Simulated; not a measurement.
# Si62B2 defect cell: levels of theory, part 3 of 4

Aim: for Si62B2 defect cell, compare levels of theory.

DFT LDA, scalar-relativistic, plane waves, PAW, and further levels as typed in the inputs. Earlier steps stand in the parts before.

### 4 Relaxing cell and atoms: PBEsol

Against the reference cell of the series, the lattice is replaced; atoms are rattled by 0.01 Å.

Input file input.yaml:

```yaml
crystal:
  lattice:
    - [10.8672, 0.0, 0.0]
    - [0.0, 10.8672, 0.0]
    - [0.0, 0.0, 10.8672]
  atoms:
    - { symbol: B, position: [0.0004060176, 0.7496955332, 0.2522367962] }
    - { symbol: B, position: [-0.0002319752, 0.000100863, 0.5014561995] }
    - { symbol: Si, position: [-0.0008366759, -0.0005444242, 0.0001726325] }
    - { symbol: Si, position: [-0.0003035464, 0.2489024177, 0.2498114726] }
    - { symbol: Si, position: [0.2496698055, 0.0005553147, 0.2484680612] }
    - { symbol: Si, position: [0.2493556951, 0.2510595103, 0.0017091164] }
    - { symbol: Si, position: [0.1236094122, 0.1255933888, 0.1240976444] }
    - { symbol: Si, position: [0.1242115235, 0.3741976966, 0.3746112081] }
    - { symbol: Si, position: [0.3759169242, 0.1256555702, 0.3750544245] }
    - { symbol: Si, position: [0.3746656812, 0.3750030264, 0.1249025228] }
    - { symbol: Si, position: [0.0007297679, 0.2494188276, 0.7499942994] }
    - { symbol: Si, position: [0.2499069976, -4.8134e-05, 0.7502293301] }
    - { symbol: Si, position: [0.2501818869, 0.251228328, 0.499920057] }
    - { symbol: Si, position: [0.1264369224, 0.124718554, 0.6245603914] }
    - { symbol: Si, position: [0.1250926993, 0.3753270746, 0.8752480974] }
    - { symbol: Si, position: [0.376188865, 0.1260484237, 0.8754549842] }
    - { symbol: Si, position: [0.3746905033, 0.3749074147, 0.6263006092] }
    - { symbol: Si, position: [0.0002035981, 0.4987938263, -0.0006345381] }
    - { symbol: Si, position: [0.2494685722, 0.5010602591, 0.2499013877] }
    - { symbol: Si, position: [0.2520797508, 0.7506042214, 0.0001148473] }
    - { symbol: Si, position: [0.1245990652, 0.6258945996, 0.1247784976] }
    - { symbol: Si, position: [0.1242416414, 0.8755227959, 0.3750117402] }
    - { symbol: Si, position: [0.376094174, 0.6249322794, 0.3723685145] }
    - { symbol: Si, position: [0.3757263752, 0.8732721024, 0.1264159638] }
    - { symbol: Si, position: [0.0016760203, 0.4996070456, 0.498928241] }
    - { symbol: Si, position: [-0.0012855878, 0.750803017, 0.7498140108] }
    - { symbol: Si, position: [0.249449389, 0.4997760051, 0.7519218517] }
    - { symbol: Si, position: [0.2503192352, 0.7506862181, 0.5007149105] }
    - { symbol: Si, position: [0.1259371514, 0.6259766558, 0.6243462286] }
    - { symbol: Si, position: [0.1248019841, 0.8742999482, 0.8743455874] }
    - { symbol: Si, position: [0.3760504157, 0.6245382844, 0.8749271649] }
    - { symbol: Si, position: [0.374362461, 0.8744539506, 0.6257253367] }
    - { symbol: Si, position: [0.4995901152, -0.0004436471, 0.0004541719] }
    - { symbol: Si, position: [0.5004605486, 0.2507291875, 0.2501571375] }
    - { symbol: Si, position: [0.7483862072, 0.000579999, 0.2504585627] }
    - { symbol: Si, position: [0.7509368905, 0.2492210794, 0.0023196478] }
    - { symbol: Si, position: [0.623865958, 0.1256689426, 0.125042288] }
    - { symbol: Si, position: [0.6245517404, 0.3757510052, 0.3747410279] }
    - { symbol: Si, position: [0.8728507603, 0.1239258701, 0.3754211371] }
    - { symbol: Si, position: [0.8770593765, 0.3736369449, 0.1249844069] }
    - { symbol: Si, position: [0.5013349653, 0.0005584422, 0.4996543536] }
    - { symbol: Si, position: [0.4986915447, 0.2483609842, 0.7493117769] }
    - { symbol: Si, position: [0.7496609895, -0.002069639, 0.7484414798] }
    - { symbol: Si, position: [0.7502794174, 0.2496236452, 0.4993054047] }
    - { symbol: Si, position: [0.6246250008, 0.1242522225, 0.6258535006] }
    - { symbol: Si, position: [0.6265090861, 0.3769081415, 0.8756531562] }
    - { symbol: Si, position: [0.87568753, 0.1263463408, 0.876599721] }
    - { symbol: Si, position: [0.8763482819, 0.3761155435, 0.6244159926] }
    - { symbol: Si, position: [0.4985279571, 0.5008071562, -8.63446e-05] }
    - { symbol: Si, position: [0.4999487715, 0.7491815548, 0.2488028642] }
    - { symbol: Si, position: [0.7512902741, 0.500427986, 0.2490199567] }
    - { symbol: Si, position: [0.7503592651, 0.7502812134, 0.000480206] }
    - { symbol: Si, position: [0.6270550563, 0.6249680671, 0.1238224904] }
    - { symbol: Si, position: [0.6250336265, 0.8744052225, 0.3755047923] }
    - { symbol: Si, position: [0.8751937412, 0.625318851, 0.3744781994] }
    - { symbol: Si, position: [0.8753806673, 0.8745304623, 0.1254759822] }
    - { symbol: Si, position: [0.499723015, 0.4989708421, 0.5004587416] }
    - { symbol: Si, position: [0.4993502523, 0.7513286597, 0.7504076085] }
    - { symbol: Si, position: [0.7504303824, 0.5000932575, 0.7499453843] }
    - { symbol: Si, position: [0.7478037602, 0.7511246416, 0.499251038] }
    - { symbol: Si, position: [0.6258799524, 0.6244124424, 0.624868295] }
    - { symbol: Si, position: [0.6247937005, 0.8740443764, 0.8748419933] }
    - { symbol: Si, position: [0.8754383339, 0.6246188731, 0.8738367902] }
    - { symbol: Si, position: [0.8744725269, 0.875229882, 0.6260556556] }
scf:
  occupations: { method: gaussian, width: 0.1 }
output:
  forces: true
  stress: false
  eigenvalues: true
hamiltonian:
  xc: pbesol
relax:
  f_tol: 0.01
  max_steps: 80
  cell: { stress_tol: 0.05, fix: [shape] }
kpoints:
  mp_grid: { grid: [2, 2, 2], shift: [0.5, 0.5, 0.5] }
```

Command:

```
$ dft run input.yaml --threads 8 --pin off --max-ram 20480MiB --backend cpu --events-out ev --progress --plain --runs-dir out
```

The program printed:

```text
Warning: RAYON_NUM_THREADS=8 ignored (pool sized by the plan → 8); use --threads N
[... 4 set-up lines as earlier in the session ...]
Functional definition: PBEsol
  exchange = pbesol_x
  correlation = pbesol_c
Crystal: 64 atoms, lattice volume = 1283.373 Å³
Basis set: ecut = 420 eV, 25173 PW (Γ), exchange–correlation on 150×150×150 points (8 copies of the dense FFT grid, shifted against one another)
Bands: 191, of which v1, the nominal top of the filled ones, is band 127 counted from 1 (126 counted from 0)
[... 2 set-up lines as earlier in the session ...]
k-points: 4 of 8 (time reversal used)
[... 9 set-up lines as earlier in the session ...]
Functional: x = pbesol(κ = 0.804, μ = 0.12345679012345678), c = pbesol(β = 0.046)
SCF iter   1: F=—  HF=-38833.212574 eV  |F-HF|=—  |Δ(HF+E_count)|=         —  Δρ=3.76e-3  dr2=3.08e-1  ethr=1.77e-3  ⟨swp⟩=7.0  Hψ=3937  notcnv=0  defer=38
preconditioner: auto → Kerker (q_TF=auto, 2.083 Å⁻¹)  [metal: Δε(μ)=0.018 eV  Ē_g=7.736 eV  σ=0.100 eV  W_gap=0.10  n_scr=178 (ndim 8)  ℏωp=16.5 eV  f_vac=0.000  D(μ)=19.64/eV (n_scr^D=92)]
SCF iter   2: F=—  HF=-38833.171627 eV  |F-HF|=—  |Δ(HF+E_count)|=   4.09e-2  Δρ=2.09e-3  dr2=9.24e-2  ethr=1.21e-4  ⟨swp⟩=1.8  Hψ=889  notcnv=0  defer=58
SCF iter   3: F=—  HF=-38833.154781 eV  |F-HF|=—  |Δ(HF+E_count)|=   1.68e-2  Δρ=4.64e-4  dr2=6.04e-3  ethr=3.64e-5  ⟨swp⟩=3.0  Hψ=1075  notcnv=0  defer=58
SCF iter   4: F=—  HF=-38833.155178 eV  |F-HF|=—  |Δ(HF+E_count)|=   3.97e-4  Δρ=1.42e-4  dr2=4.47e-4  ethr=2.38e-6  ⟨swp⟩=3.0  Hψ=1082  notcnv=0  defer=58
SCF iter   5: F=—  HF=-38833.155437 eV  |F-HF|=—  |Δ(HF+E_count)|=   2.59e-4  Δρ=2.38e-5  dr2=2.08e-5  ethr=1.76e-7  ⟨swp⟩=3.0  Hψ=1184  notcnv=0  defer=58
SCF iter   6: F=—  HF=-38833.154495 eV  |F-HF|=—  |Δ(HF+E_count)|=   9.42e-4  Δρ=7.05e-6  dr2=5.40e-6  ethr=8.18e-9  ⟨swp⟩=2.0  Hψ=858  notcnv=0  defer=58
SCF iter   7: F=—  HF=-38833.154495 eV  |F-HF|=—  |Δ(HF+E_count)|=   4.42e-7  Δρ=3.81e-6  dr2=1.24e-6  ethr=2.13e-9  ⟨swp⟩=2.0  Hψ=830  notcnv=0  defer=58
SCF iter   8: F=-38833.154495 eV  HF=-38833.154495 eV  |F-HF|=2.91e-8  |Δ(HF+E_count)|=   9.78e-8  Δρ=1.38e-6  dr2=6.59e-8  ethr=3.94e-11  ⟨swp⟩=15.8  Hψ=5049  notcnv=0
SCF 1 converged in 8 iterations: F = -38833.154495 eV  dr2 = 6.59e-8
relax step   1: F+E_penalty+E_count = -38833.15449491 eV  Δ(F+E_penalty+E_count) = +0.000e0 eV  max|allowed force component| = 2.121e0 eV/Å  Δτ_max = 0.0000 Å  P = -1.645 GPa  Ω = 1283.373 Å³  fix = [alpha, beta, gamma, b/a, c/a]  reactions: b/a -0.029, c/a +0.000 GPa; alpha +0.214, beta -0.019, gamma -0.011 GPa/rad  (8 SCF iters, dr2 threshold 1.00e-7 eV, accepted)
[... 14 lines left out ...]
relax step   2: F+E_penalty+E_count = -38835.55270142 eV  Δ(F+E_penalty+E_count) = -2.398e0 eV  max|allowed force component| = 9.499e-1 eV/Å  Δτ_max = 0.1949 Å  P = -0.540 GPa  Ω = 1258.405 Å³  energy of the carried Pulay correction = +4.683e-3 eV  fix = [alpha, beta, gamma, b/a, c/a]  reactions: b/a -0.019, c/a -0.015 GPa; alpha +0.178, beta -0.011, gamma -0.032 GPa/rad  (6 SCF iters, dr2 threshold 6.40e-6 eV, accepted)
[... 23 lines left out ...]
relax step   4: F+E_penalty+E_count = -38836.08703072 eV  Δ(F+E_penalty+E_count) = -1.092e-1 eV  max|allowed force component| = 9.539e-2 eV/Å  Δτ_max = 0.0517 Å  P = -0.012 GPa  Ω = 1247.530 Å³  energy of the carried Pulay correction = +6.752e-3 eV  fix = [alpha, beta, gamma, b/a, c/a]  reactions: b/a -0.016, c/a -0.015 GPa; alpha +0.125, beta -0.004, gamma +0.001 GPa/rad  (6 SCF iters, dr2 threshold 6.40e-6 eV, accepted)
[... 20 lines left out ...]
relax step   6: F+E_penalty+E_count = -38836.08382388 eV  Δ(F+E_penalty+E_count) = +5.680e-3 eV  max|allowed force component| = 7.688e-3 eV/Å  Δτ_max = 0.0000 Å  P = -0.003 GPa  Ω = 1247.220 Å³  fix = [alpha, beta, gamma, b/a, c/a]  reactions: b/a -0.017, c/a -0.017 GPa; alpha +0.107, beta -0.000, gamma -0.001 GPa/rad  stress off target by 2.54e-3 GPa on what of the cell is left free  SCF on the basis re-selected at this cell (its energy is not comparable with the rows above)  (5 SCF iters)
[... 1 line left out ...]
SCF converged after 5 iterations
Free energy (F): -38836.083824 eV
Harris-Foulkes:  -38836.083824 eV  (|F-HF|=2.91e-10)
Internal energy: -38835.971156 eV  (E = F + TS)
E sigma→0 (E₀):  -38836.027490 eV
Entropy (-TS):   -0.112667 eV (-1.760 meV/atom)
Fermi energy:    6.097644 eV
--- Per-component energies (eV) ---
  E_band       = 300.745605
  E_kinetic    = 2590.102790
  E_local      = -1734.762978  (includes V_loc(G=0)·N_el)
  E_nonlocal   = 1639.688743
  E_hartree    = 470.631971
  E_xc         = -3452.929148
  E_vxc        = -2978.047578  (∫ρ·V_xc dr)
  E_paw        = -31084.701828  (= ΣΔE_a)
  E_vpaw       = -157.499685  (= ΣTr[D̂ρ^β])
  E_aug_tail   = 0.000356  (compensation charges beyond the density's cutoff)
  E_ewald      = -7265.987244
  E_core_change = 1.986183  (= ΣΔE_core)
  E_smearing   = -0.112667  (= −TS)
  E_closure    = -0.000000  (closes the sum)
  Σ components = -38836.083824   (vs F -38836.083824, Δ=0.00e0)
--- Forces (eV/Å), atoms counted from 1 ---
  atom   1  B     -0.00045898     0.00273965     0.00378840
  atom   2  B      0.00029627    -0.00371695    -0.00369146
  atom   3  Si     0.00219636     0.00214180     0.00219344
  atom   4  Si     0.00278300    -0.00244457    -0.00132452
  atom   5  Si     0.00292143     0.00411919    -0.00305041
  atom   6  Si     0.00154517    -0.00344767     0.00281533
  atom   7  Si    -0.00455755     0.00175729    -0.00141220
  atom   8  Si    -0.00232547     0.00077997    -0.00015880
  atom   9  Si    -0.00077709    -0.00024885     0.00476129
  atom  10  Si    -0.00086343     0.00150109    -0.00390023
  atom  11  Si    -0.00247503    -0.00029765    -0.00125454
  atom  12  Si     0.00472192    -0.00222729     0.00501200
  atom  13  Si     0.00418832     0.00492931    -0.00210263
  atom  14  Si    -0.00122023    -0.00279112    -0.00198813
  atom  15  Si     0.00147225    -0.00029950     0.00074938
  atom  16  Si    -0.00087268     0.00415923    -0.00146128
  atom  17  Si    -0.00088379    -0.00168386     0.00403730
  atom  18  Si    -0.00195277     0.00106320     0.00035754
  atom  19  Si     0.00401977    -0.00510309     0.00189370
  atom  20  Si     0.00460064     0.00103265    -0.00636905
  atom  21  Si    -0.00139238     0.00283997     0.00345553
  atom  22  Si    -0.00095947    -0.00063467    -0.00077029
  atom  23  Si    -0.00191042     0.00054907    -0.00530956
  atom  24  Si    -0.00104956    -0.00490035    -0.00006341
  atom  25  Si     0.00344027     0.00264969     0.00186894
  atom  26  Si     0.00300949    -0.00115343    -0.00381515
  atom  27  Si     0.00124853     0.00312467    -0.00337711
  atom  28  Si     0.00175335    -0.00399905     0.00384492
  atom  29  Si    -0.00454412    -0.00056481     0.00136756
  atom  30  Si    -0.00219684     0.00059987     0.00017372
  atom  31  Si    -0.00034530    -0.00366660     0.00198414
  atom  32  Si    -0.00159673     0.00488764    -0.00056537
  atom  33  Si    -0.00059223    -0.00121207     0.00235640
  atom  34  Si    -0.00092317    -0.00255876     0.00172262
  atom  35  Si     0.00768771    -0.00682790     0.00642489
  atom  36  Si     0.00398551     0.00032695    -0.00132138
  atom  37  Si     0.00212431     0.00348848    -0.00309257
  atom  38  Si    -0.00198776     0.00004413     0.00041111
  atom  39  Si    -0.00429777    -0.00358645    -0.00320147
  atom  40  Si    -0.00399644    -0.00354630    -0.00044669
  atom  41  Si     0.00316831    -0.00126556    -0.00118168
  atom  42  Si     0.00334105    -0.00044501    -0.00099359
  atom  43  Si     0.00115945     0.00082604     0.00171553
  atom  44  Si     0.00088463     0.00145004     0.00074920
  atom  45  Si    -0.00394521     0.00122138     0.00141882
  atom  46  Si    -0.00293798     0.00027399     0.00052257
  atom  47  Si    -0.00365971    -0.00034075     0.00359255
  atom  48  Si    -0.00478010     0.00313337    -0.00057303
  atom  49  Si     0.00319954     0.00086909     0.00088143
  atom  50  Si     0.00349408     0.00170154     0.00130718
  atom  51  Si     0.00087811    -0.00208436    -0.00119058
  atom  52  Si     0.00123906    -0.00128099    -0.00135722
  atom  53  Si    -0.00449058    -0.00086661    -0.00106864
  atom  54  Si    -0.00227878     0.00057898    -0.00008830
  atom  55  Si    -0.00364804     0.00388945     0.00392009
  atom  56  Si    -0.00357546     0.00326188     0.00437556
  atom  57  Si    -0.00038359     0.00289113    -0.00093120
  atom  58  Si    -0.00085744     0.00126605    -0.00326307
  atom  59  Si     0.00414454    -0.00111610     0.00032275
  atom  60  Si     0.00700037     0.00626080    -0.00616411
  atom  61  Si     0.00242126    -0.00409894     0.00407122
  atom  62  Si    -0.00207219    -0.00051227     0.00021837
  atom  63  Si    -0.00452935     0.00002675    -0.00316912
  atom  64  Si    -0.00358699    -0.00346326    -0.00365736
  max |Σ_I F_I| component: 6.77e-7 eV/Å
--- Stress (GPa, compression-positive) ---
        0.031859       0.000867       0.000430
        0.000867      -0.019758      -0.106576
        0.000430      -0.106576      -0.019707
  P = ⅓ Tr σ = -0.0025 GPa (-0.025 kbar)
--- Band table (eV) ---
[... 4 lines left out ...]
--- Relaxed structure (5 steps of the walk, 5 accepted, 1 SCFs on fresh bases) ---
  F+E_penalty+E_count = -38836.08382388 eV   max|allowed force component| = 7.688e-3 eV/Å   (the final SCF, on the basis selected at the relaxed cell)
  cell:  # Å, volume = 1247.2199 Å³
    - [10.764181591449052, 1.9553914075737486e-113, -3.501732781269294e-113]
    - [1.9553914075737486e-113, 10.764181591449052, 3.6615998010431062e-112]
    - [-3.501732781269294e-113, 3.6615998010431062e-112, 10.764181591449052]
  atoms:
    - { symbol: B, position: [0.0006649528148962734, 0.7553144686705704, 0.25532108771655837] }
    - { symbol: B, position: [0.0006492849762630142, -0.005263820576998798, 0.4947763251244675] }
    - { symbol: Si, position: [-0.0017434005128853897, -0.004490943676825598, 0.0047171424731652836] }
    - { symbol: Si, position: [-0.0017413264385666358, 0.24531356125845677, 0.2545378304720324] }
    - { symbol: Si, position: [0.24181301707406813, -0.0058814135706761845, 0.2559400368147618] }
    - { symbol: Si, position: [0.2496767062538068, 0.25011939181832366, -4.4028382291233276e-5] }
    - { symbol: Si, position: [0.12544088389122462, 0.12400966613197174, 0.12602622396406768] }
    - { symbol: Si, position: [0.12501147815874877, 0.37499728136924376, 0.3750412369771187] }
    - { symbol: Si, position: [0.3723823109825685, 0.12349603428929073, 0.37410271973858683] }
    - { symbol: Si, position: [0.3727391492564888, 0.3774019218409722, 0.12602057457053714] }
    - { symbol: Si, position: [0.0023641507351047867, 0.24468238509107765, 0.7447262934648993] }
    - { symbol: Si, position: [0.24455581560645898, 0.0014710716181023634, 0.7447157943706508] }
    - { symbol: Si, position: [0.24457479195871576, 0.24468657630621918, 0.501506734230067] }
    - { symbol: Si, position: [0.10926630139865377, 0.10703823687905249, 0.6070582863150855] }
    - { symbol: Si, position: [0.12328299298643781, 0.3750220153971044, 0.8750413222757091] }
    - { symbol: Si, position: [0.3727239420933253, 0.12403452819495928, 0.8726719697803093] }
    - { symbol: Si, position: [0.37274287044411, 0.37263123914002527, 0.6240802081631659] }
    - { symbol: Si, position: [0.002355366992495991, 0.5053367154819861, 0.0053849041039155075] }
    - { symbol: Si, position: [0.24456883017854536, 0.5053454595709092, 0.24859784224598455] }
    - { symbol: Si, position: [0.2445703896684973, 0.748572729672685, 0.005395973587526056] }
    - { symbol: Si, position: [0.10926944775194376, 0.6429968279071122, 0.14302586012318066] }
    - { symbol: Si, position: [0.09703998376982459, 0.8750223646692628, 0.37506198819103265] }
    - { symbol: Si, position: [0.37239611717630483, 0.6265225170066631, 0.37599516669120325] }
    - { symbol: Si, position: [0.3723935746132995, 0.8759500109760461, 0.1265865592794918] }
    - { symbol: Si, position: [-0.0017514086953538158, 0.5046931204446432, 0.49552991666922036] }
    - { symbol: Si, position: [-0.001744087115610975, 0.7544894791145661, 0.7453685465299639] }
    - { symbol: Si, position: [0.24968045769487093, 0.4999242285498585, 0.7501371394168517] }
    - { symbol: Si, position: [0.2418392397821751, 0.7559158275089619, 0.4941577017583821] }
    - { symbol: Si, position: [0.12544116051013013, 0.6259964447166438, 0.6240351704252713] }
    - { symbol: Si, position: [0.12501032766529727, 0.8749975903305505, 0.8750404458040354] }
    - { symbol: Si, position: [0.37272430458157907, 0.6259948279841342, 0.8774285042337163] }
    - { symbol: Si, position: [0.3723986591905388, 0.8740842709275847, 0.6235393285648421] }
    - { symbol: Si, position: [0.5002112120086704, -0.00023548901217191457, -0.0004052922690861379] }
    - { symbol: Si, position: [0.5002224436748341, 0.25047350281598507, 0.25028806331835945] }
    - { symbol: Si, position: [0.7580196699413017, -0.0022731312753665554, 0.25233869339557485] }
    - { symbol: Si, position: [0.7508065363005126, 0.24983060174446922, 0.0002543938748202908] }
    - { symbol: Si, position: [0.628221079862961, 0.12297618820263576, 0.12707819268809276] }
    - { symbol: Si, position: [0.6295927333540746, 0.37501316123309797, 0.3750367506881073] }
    - { symbol: Si, position: [0.8897454363218199, 0.10860232318773161, 0.3888511404289768] }
    - { symbol: Si, position: [0.8760282501420632, 0.3744887219061875, 0.12699969251305382] }
    - { symbol: Si, position: [0.49980292868459286, -0.00014196089088424794, 0.49988110585331363] }
    - { symbol: Si, position: [0.500002946241799, 0.24953899938755172, 0.7495921779267952] }
    - { symbol: Si, position: [0.7554945286489044, -0.00242054244147119, 0.7450772120666916] }
    - { symbol: Si, position: [0.7555137570509096, 0.24506592383017467, 0.497600968077532] }
    - { symbol: Si, position: [0.6266726242463697, 0.12481892131668167, 0.6248268762198201] }
    - { symbol: Si, position: [0.6250995979278536, 0.37500583298403667, 0.8750275324974743] }
    - { symbol: Si, position: [0.876018902051516, 0.123087442282352, 0.8755763851159126] }
    - { symbol: Si, position: [0.8760391460737778, 0.37555281917376243, 0.6231256794239163] }
    - { symbol: Si, position: [0.5000040685148089, 0.5004609854515866, 0.0004809853202465685] }
    - { symbol: Si, position: [0.49980691965891577, 0.7501374778466202, 0.2501917357645061] }
    - { symbol: Si, position: [0.7554999425477829, 0.5049920648919087, 0.25249519746556237] }
    - { symbol: Si, position: [0.7554977863003488, 0.7524774555520463, 0.004999756537042315] }
    - { symbol: Si, position: [0.626679743823181, 0.6252024460933551, 0.1252185115399597] }
    - { symbol: Si, position: [0.6269986195660237, 0.8749993232169958, 0.375034609559143] }
    - { symbol: Si, position: [0.8897517632937313, 0.6414335325527053, 0.36122702810742574] }
    - { symbol: Si, position: [0.8897417395211531, 0.8612198903867797, 0.14144732195004597] }
    - { symbol: Si, position: [0.5002273117588593, 0.49954271420118895, 0.4997983343886199] }
    - { symbol: Si, position: [0.5002245835026378, 0.7502655167931127, 0.750517695321695] }
    - { symbol: Si, position: [0.7507976512618165, 0.5002295532435537, 0.749842683423965] }
    - { symbol: Si, position: [0.7580405563982238, 0.7523161395533791, 0.49774535865198405] }
    - { symbol: Si, position: [0.6282195218810095, 0.6270719859785958, 0.6229900005082347] }
    - { symbol: Si, position: [0.6295835442654553, 0.8750325761414942, 0.8750428614759301] }
    - { symbol: Si, position: [0.876025613912426, 0.6269435640501649, 0.87452729661405] }
    - { symbol: Si, position: [0.8897470009177098, 0.8888159893592658, 0.6086512556587257] }
```

It took 5.4 min on 8 threads of Arm Neoverse N1, shared host; peak memory 4.4 GiB.

Step by step:

```
step  energy from step 1 (eV/cell)  largest force component (eV/Å)  pressure (GPa)  volume (Å³)
   1                        0.0000                          2.1211           -1.64      1283.37
   2                       -2.3982                          0.9499           -0.54      1258.41
   3                       -2.8233                          0.4944            0.25      1243.49
   4                       -2.9325                          0.0954           -0.01      1247.53
   5                       -2.9350                          0.0076            0.01      1247.22
   6                       -2.9293                          0.0077            0.00      1247.22
```

Step 1 is the start. Step 6 repeats the geometry before it on a plane-wave basis chosen anew for that cell, so its energy need not be comparable with the rows above.

|  | before | after | change |
| --- | --- | --- | --- |
| a (Å) | 10.867 | 10.764 | -0.9 % |
| b (Å) | 10.867 | 10.764 | -0.9 % |
| c (Å) | 10.867 | 10.764 | -0.9 % |
| volume (Å³/atom) | 20.05 | 19.49 | -2.8 % |
| shortest distance (Å) | 2.320 | 2.056 | -11.4 % |
| space group (0.01 Å) | P1 | Cmm2 | changed |

(Continued in part 4 of 4.)
